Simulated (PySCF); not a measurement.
# C₆H₁₃N: runs on many settings, part 3 of 3

PySCF 2.14.0. Atoms count from 0.

### Step 6. Indirect couplings: KT3/def2-SVP

The job: settings as JSON, then the geometry in Å.

```
{"job": {"kind": "j", "xc": "KT3", "basis": "def2-SVP"}, "charge": 0, "multiplicity": 1}
C     -2.322246     1.069647     0.888720
N     -1.602966     0.057972     1.022007
C     -0.892909    -0.489790    -0.099223
C     -1.395752    -1.918404    -0.313792
C      0.605851    -0.487023     0.227223
C      1.180212     0.924566     0.315368
C      2.671972     0.906842     0.624049
H     -2.465281     1.609755    -0.056322
H     -2.846118     1.451670     1.753242
H     -1.065310     0.101231    -1.019326
H     -1.275024    -2.487786     0.603677
H     -0.834259    -2.398821    -1.110908
H     -2.450300    -1.911339    -0.580757
H      1.132969    -1.046425    -0.548344
H      0.751143    -0.998381     1.179960
H      0.652062     1.476482     1.095947
H      1.012964     1.444072    -0.631907
H      3.217928     0.378061    -0.154615
H      2.859166     0.407915     1.572078
H      3.060749     1.920435     0.687466
```

Level: KT3/def2-SVP indirect spin-spin coupling, non-relativistic, gas phase.

What it wrote:

```text
coarse grid: 15640 points
cycle   1  E = -295.5517463825  dE =  3.749e-01  |g| = 5.809e-01  |ddm| = 4.438e+00
cycle   2  E = -295.3692479011  dE =  1.825e-01  |g| = 1.010e+00  |ddm| = 2.225e+00
cycle   3  E = -295.6356279370  dE = -2.664e-01  |g| = 2.779e-01  |ddm| = 1.532e+00
cycle   4  E = -295.6544162042  dE = -1.879e-02  |g| = 3.774e-02  |ddm| = 2.653e-01
cycle   5  E = -295.6547093375  dE = -2.931e-04  |g| = 1.292e-02  |ddm| = 5.564e-02
cycle   6  E = -295.6547498043  dE = -4.047e-05  |g| = 4.043e-03  |ddm| = 2.123e-02
cycle   7  E = -295.6547540321  dE = -4.228e-06  |g| = 7.174e-04  |ddm| = 5.353e-03
final grid: 148080 points
cycle   8  E = -295.6402040272  dE = -1.035e-04  |g| = 3.961e-03  |ddm| = 7.993e-02
cycle   9  E = -295.6401987986  dE =  5.229e-06  |g| = 5.876e-03  |ddm| = 1.278e-02
cycle  10  E = -295.6402071568  dE = -8.358e-06  |g| = 1.919e-03  |ddm| = 8.991e-03
cycle  11  E = -295.6402080659  dE = -9.090e-07  |g| = 2.403e-04  |ddm| = 1.734e-03
cycle  12  E = -295.6402080793  dE = -1.341e-08  |g| = 9.820e-05  |ddm| = 4.001e-04
cycle  13  E = -295.6402080817  dE = -2.372e-09  |g| = 2.123e-05  |ddm| = 1.322e-04
cycle  14  E = -295.6402080818  dE = -1.202e-10  |g| = 4.423e-06  |ddm| = 3.478e-05
converged SCF energy = -295.6402080818

Indirect spin-spin couplings (Hz)
  i      j    bonds     total        FC       PSO       DSO        SD
  0 C    1 N    1    -35.915   -40.817     6.603    -0.063    -1.638
  0 C    2 C    2     -9.573    -9.145    -0.378    -0.050         -
  0 C    3 C    3      9.443     9.391     0.121    -0.070         -
  0 C    4 C    3      8.741     8.691     0.113    -0.063         -
  0 C    5 C    4     -0.369    -0.381     0.010     0.002         -
  0 C    6 C    5      0.248     0.256     0.031    -0.039         -
  0 C    7 H    1    207.899   207.484    -0.392     0.806         -
  0 C    8 H    1    252.400   251.966    -0.311     0.745         -
  0 C    9 H    3     10.265    10.583    -0.398     0.080         -
  0 C   10 H    4     -0.610    -0.540     0.263    -0.333         -
  0 C   11 H    4      1.506     1.613     0.289    -0.396         -
  0 C   12 H    4     -0.651    -0.629     0.039    -0.061         -
  0 C   13 H    4      1.320     1.430     0.293    -0.402         -
  0 C   14 H    4     -0.632    -0.562     0.247    -0.316         -
  0 C   15 H    5      0.368     0.245    -0.119     0.243         -
  1 N    2 C    1     -6.178    -6.843     1.115    -0.116    -0.334
  1 N    3 C    2     -2.984    -3.141     0.104    -0.016     0.068
  1 N    4 C    2     -2.646    -2.788     0.094    -0.023     0.071
  1 N    5 C    3     -1.343    -1.337    -0.002    -0.017     0.012
  1 N    7 H    2      6.523     4.965     1.353     0.243    -0.038
  1 N    8 H    2     -9.865   -11.234     1.263     0.205    -0.099
  1 N    9 H    2      1.831     1.552     0.212     0.053     0.014
  1 N   10 H    3     -1.555    -1.623     0.132    -0.076     0.012
  1 N   11 H    3     -6.691    -6.791    -0.043     0.168    -0.025
  1 N   12 H    3     -0.973    -0.941    -0.070    -0.037     0.075
  1 N   13 H    3     -5.620    -5.723    -0.029     0.158    -0.026
  1 N   14 H    3     -1.721    -1.764     0.138    -0.102     0.006
  2 C    3 C    1     75.702    75.911    -0.444     0.235         -
  2 C    4 C    1     75.207    75.531    -0.597     0.273         -
  2 C    5 C    2     -2.610    -2.518    -0.142     0.050         -
  2 C    6 C    3      9.223     9.263     0.004    -0.044         -
  2 C    7 H    3     14.391    14.586    -0.279     0.083         -
  2 C    8 H    3     20.743    21.051     0.230    -0.538         -
  2 C    9 H    1    165.298   163.990     0.052     1.257         -
  2 C   10 H    2     -8.578    -8.621     0.062    -0.020         -
  2 C   11 H    2     -3.953    -3.988     0.063    -0.028         -
  2 C   12 H    2     -7.046    -7.036     0.029    -0.040         -
  2 C   13 H    2     -4.314    -4.347    -0.028     0.061         -
  2 C   14 H    2     -8.448    -8.512     0.001     0.063         -
  2 C   15 H    3      1.737     1.716    -0.109     0.130         -
  2 C   16 H    3      2.505     2.451    -0.119     0.174         -
  2 C   17 H    4     -0.311    -0.266     0.098    -0.144         -
  2 C   18 H    4     -0.365    -0.326     0.120    -0.159         -
  2 C   19 H    4      1.520     1.585     0.166    -0.230         -
  3 C    4 C    2     -2.239    -2.124    -0.140     0.025         -
  3 C    5 C    3      7.275     7.313     0.017    -0.055         -
  3 C    7 H    4     -1.879    -1.821     0.118    -0.176         -
  3 C    8 H    4     -2.442    -2.357     0.229    -0.314         -
  3 C    9 H    2     -3.035    -2.982     0.037    -0.090         -
  3 C   10 H    1    171.447   170.098     0.617     0.732         -
  3 C   11 H    1    169.329   167.876     0.746     0.707         -
  3 C   12 H    1    174.904   173.476     0.721     0.707         -
  3 C   13 H    3      3.216     3.159    -0.046     0.102         -
  3 C   14 H    3      1.694     1.665    -0.016     0.045         -
  3 C   15 H    4     -0.475    -0.403     0.177    -0.249         -
  3 C   16 H    4     -0.418    -0.372     0.147    -0.194         -
  3 C   19 H    5      0.168     0.220     0.172    -0.223         -
  4 C    5 C    1     71.009    71.334    -0.555     0.229         -
  4 C    6 C    2     -1.691    -1.546    -0.161     0.016         -
  4 C    7 H    4     -1.642    -1.597     0.115    -0.160         -
  4 C    8 H    4     -1.977    -1.889     0.208    -0.297         -
  4 C    9 H    2     -3.069    -3.077    -0.007     0.015         -
  4 C   10 H    3      2.330     2.282    -0.033     0.081         -
  4 C   11 H    3      2.688     2.638    -0.047     0.097         -
  4 C   12 H    3     10.919    11.060     0.257    -0.397         -
  4 C   13 H    1    167.278   165.752     0.518     1.008         -
  4 C   14 H    1    168.548   167.125     0.393     1.030         -
  4 C   15 H    2     -7.061    -7.093     0.057    -0.025         -
  4 C   16 H    2     -6.808    -6.793     0.036    -0.051         -
  4 C   17 H    3      2.425     2.382    -0.023     0.065         -
  4 C   18 H    3      2.598     2.557    -0.031     0.071         -
  4 C   19 H    3     12.827    12.968     0.251    -0.392         -
  5 C    6 C    1     69.491    69.555    -0.243     0.179         -
  5 C    7 H    5      0.237     0.213    -0.020     0.044         -
  5 C    9 H    3      4.048     3.932    -0.040     0.157         -
  5 C   10 H    4     -0.344    -0.291     0.155    -0.208         -
  5 C   12 H    4      1.793     1.869     0.203    -0.279         -
  5 C   13 H    2     -6.605    -6.600     0.065    -0.070         -
  5 C   14 H    2     -6.571    -6.590     0.073    -0.054         -
  5 C   15 H    1    168.190   166.705     0.534     0.951         -
  5 C   16 H    1    164.514   162.952     0.632     0.930         -
  5 C   17 H    2     -6.962    -6.974     0.181    -0.169         -
  5 C   18 H    2     -6.968    -6.993     0.189    -0.164         -
  5 C   19 H    2     -5.467    -5.466     0.183    -0.184         -
  6 C    9 H    4     -0.433    -0.390     0.140    -0.183         -
  6 C   12 H    5      0.264     0.319     0.175    -0.230         -
  6 C   13 H    3      2.464     2.433    -0.006     0.038         -
  6 C   14 H    3      2.277     2.247    -0.009     0.039         -
  6 C   15 H    2     -6.691    -6.674     0.158    -0.176         -
  6 C   16 H    2     -6.594    -6.572     0.166    -0.188         -
  6 C   17 H    1    167.625   166.151     0.827     0.647         -
  6 C   18 H    1    168.267   166.808     0.810     0.648         -
  6 C   19 H    1    172.324   170.849     0.857     0.617         -
  7 H    8 H    2     13.182    14.061     2.370    -3.249         -
  7 H    9 H    4      0.556    -0.068    -1.472     2.097         -
  7 H   10 H    5     -0.413     0.033     0.887    -1.334         -
  7 H   11 H    5     -0.781    -0.475     0.656    -0.961         -
  7 H   13 H    5     -0.569    -0.245     0.685    -1.008         -
  7 H   14 H    5     -0.386     0.054     0.877    -1.317         -
  7 H   15 H    6      0.243     0.123    -0.332     0.452         -
  7 H   16 H    6      0.291     0.087    -0.492     0.696         -
  7 H   17 H    7     -0.194    -0.017     0.433    -0.610         -
  7 H   18 H    7     -0.192     0.007     0.478    -0.677         -
  8 H    9 H    4     -2.079    -1.358     1.082    -1.803         -
  8 H   10 H    5     -0.268     0.065     0.608    -0.941         -
  8 H   11 H    5     -0.603    -0.129     1.012    -1.486         -
  8 H   13 H    5     -0.454     0.030     1.021    -1.505         -
  8 H   14 H    5     -0.250     0.069     0.568    -0.887         -
  8 H   16 H    6     -0.248     0.007     0.490    -0.744         -
  8 H   17 H    7     -0.283    -0.028     0.587    -0.842         -
  8 H   19 H    7     -0.188    -0.041     0.340    -0.488         -
  9 H   10 H    3      9.238    10.126     1.783    -2.671         -
  9 H   11 H    3      0.987     1.037     0.197    -0.247         -
  9 H   12 H    3      3.097     3.101     0.113    -0.118         -
  9 H   13 H    3      0.651     0.653     0.142    -0.144         -
  9 H   14 H    3      7.766     8.628     1.701    -2.563         -
  9 H   15 H    4     -0.250    -0.220     0.092    -0.122         -
  9 H   16 H    4      0.287    -0.308    -1.279     1.874         -
  9 H   18 H    5     -0.223     0.070     0.753    -1.046         -
  9 H   19 H    5     -0.310    -0.120     0.539    -0.728         -
 10 H   11 H    2    -13.461   -12.932     2.009    -2.537         -
 10 H   12 H    2    -13.643   -13.156     1.971    -2.457         -
 10 H   13 H    4     -0.374    -0.298     0.196    -0.271         -
 10 H   14 H    4      0.298    -0.174    -1.005     1.477         -
 10 H   15 H    5     -0.183     0.020     0.508    -0.711         -
 10 H   16 H    5     -0.181     0.143     0.818    -1.142         -
 10 H   19 H    6     -0.192     0.027     0.586    -0.805         -
 11 H   12 H    2    -13.163   -12.632     2.039    -2.570         -
 11 H   13 H    4      0.269    -0.253    -1.191     1.713         -
 11 H   14 H    4     -0.383    -0.253     0.324    -0.455         -
 11 H   15 H    5     -0.304     0.023     0.808    -1.135         -
 11 H   19 H    6     -0.174     0.032     0.549    -0.755         -
 12 H   13 H    4     -0.398     0.029     0.981    -1.407         -
 12 H   14 H    4     -0.872    -0.427     1.045    -1.490         -
 12 H   15 H    5     -0.413    -0.117     0.753    -1.048         -
 12 H   16 H    5     -0.351    -0.122     0.610    -0.838         -
 12 H   17 H    6     -0.210     0.001     0.562    -0.772         -
 12 H   18 H    6     -0.192     0.035     0.601    -0.827         -
 13 H   14 H    2    -13.968   -13.662     1.514    -1.820         -
 13 H   15 H    3     10.066    10.956     1.750    -2.640         -
 13 H   16 H    3      2.230     2.260     0.198    -0.228         -
 13 H   17 H    4      0.245    -0.180    -0.989     1.415         -
 13 H   18 H    4     -0.339    -0.205     0.283    -0.417         -
 13 H   19 H    4     -0.786    -0.332     1.004    -1.458         -
 14 H   15 H    3      2.409     2.376     0.087    -0.053         -
 14 H   16 H    3      9.758    10.648     1.763    -2.653         -
 14 H   17 H    4     -0.348    -0.204     0.306    -0.450         -
 14 H   18 H    4      0.241    -0.193    -1.012     1.446         -
 14 H   19 H    4     -0.792    -0.349     0.982    -1.425         -
 15 H   16 H    2    -13.634   -13.308     1.561    -1.887         -
 15 H   17 H    3     11.402    12.322     1.858    -2.778         -
 15 H   18 H    3      2.474     2.576     0.300    -0.402         -
 15 H   19 H    3      2.441     2.554     0.278    -0.391         -
 16 H   17 H    3      2.540     2.664     0.334    -0.458         -
 16 H   18 H    3     11.242    12.177     1.882    -2.817         -
 16 H   19 H    3      2.291     2.426     0.310    -0.445         -
 17 H   18 H    2    -13.160   -12.620     2.077    -2.617         -
 17 H   19 H    2    -13.452   -12.870     2.128    -2.710         -
 18 H   19 H    2    -13.605   -13.022     2.123    -2.706         -
```

Run time: 31 s. Hardware: 1 thread of Arm Neoverse V1, shared host; peak memory 0.56 GiB.

The basis is not made for couplings: without tight functions at the nuclei these values are rough.

In short: J(C0,H8) 252.4 Hz, J(C0,H7) 207.9 Hz, J(C3,H10) 171.9 Hz (means over like pairs).

### Step 7. Comparing the runs: NMR shifts

Shifts (ppm) of some atoms, chosen among heavy atoms and hydrogens apart, with basis size and wall time:

| run | C0 | C3 | C5 | C6 | H9 | H13 | N1 | functions | time |
| --- | --- | --- | --- | --- | --- | --- | --- | --- | --- |
| PBE0/pcSseg-1 | 153.4 | 27.2 | 25.3 | 16.6 | 2.77 | 1.27 | 427.0 | 184 | 25 s |
| PBE0/6-311G** | 150.8 | 26.6 | 25.7 | 16.4 | 3.06 | 1.47 | 424.0 | 204 | 26 s |

### Step 8. Side by side: spin-spin couplings

Couplings (Hz), each a mean over the pairs like the one named, with basis size and wall time:

| run | C0–H8 | C0–H7 | C2–H9 | C4–H14 | C5–H15 | C4–H13 | C3–H10 | functions | time |
| --- | --- | --- | --- | --- | --- | --- | --- | --- | --- |
| wB97X-D/6-31G-J in benzene | 170.6 | 144.9 | 122.5 | 122.1 | 120.1 | 119.1 | 118.7 | 136 | 36 s |
| KT3/def2-SVP | 252.4 | 207.9 | 165.3 | 168.5 | 168.2 | 167.3 | 171.9 | 163 | 31 s |

### Step 9. What came out

What follows sums up all 3 parts.

| quantity | value |
| --- | --- |
| ¹³C shifts against TMS (PBE0/pcSseg-1) | 153.4, 73.6, 44.0, 27.2, 25.3, 16.6 ppm |
| ¹H shifts against TMS (PBE0/pcSseg-1, means over atoms taken as alike) | 7.72, 7.20, 2.77, 1.60, 1.31, 1.27, 1.19, 1.00, 0.88 ppm |
| ¹⁵N shifts against NH3 (PBE0/pcSseg-1) | 427.0 ppm |
| lowest singlet (PBE0/def2-SVPD) | 4.93 eV (252 nm), f = 0.001 |
| brightest single state of those computed | state 3, 7.33 eV, f = 0.106 |
| lowest triplet | 4.07 eV |
| largest coupling of the table (wB97X-D/6-31G-J) | ¹J(C,H) C0–H8, 170.6 Hz |
| range of the shift of N1 | 424.0 to 427.0 ppm |
| range of J(C0,H8), mean over like pairs | 170.6 to 252.4 Hz |

In words: Single values in the summary come from the first run of each kind that ended normally (PBE0/pcSseg-1; PBE0/def2-SVPD; wB97X-D/6-31G-J), which need not be the best level. At PBE0/pcSseg-1: The widest tensor belongs to N1: span 750 ppm, with a paramagnetic part of -489 ppm. The lowest singlet, at 4.93 eV, is HOMO→LUMO 0.99 and is weak; of the 6 states computed, the strongest absorption comes from state 3 at 7.33 eV. The lowest triplet lies 0.85 eV below the lowest singlet (triplets in Tamm-Dancoff, singlets in full TDDFT). States above −ε(HOMO) lie where TDDFT describes them poorly and they hang on the basis; the brightest is among them. In the run at wB97X-D/6-31G-J, the largest coupling of the table is C0–H8, 170.6 Hz, of which the Fermi-contact term gives 170.0 Hz. Couplings across rotatable bonds belong to this one conformer; where others are populated, the observed values are averages. Across the 2 runs the shift of N1 moves most, between 424.0 (PBE0/6-311G**) and 427.0 ppm (PBE0/pcSseg-1). The coupling C0–H8, as a mean over pairs of its kind, runs from 170.6 Hz (wB97X-D/6-31G-J in benzene) to 252.4 Hz (KT3/def2-SVP). Couplings from bases without tight functions are rough.
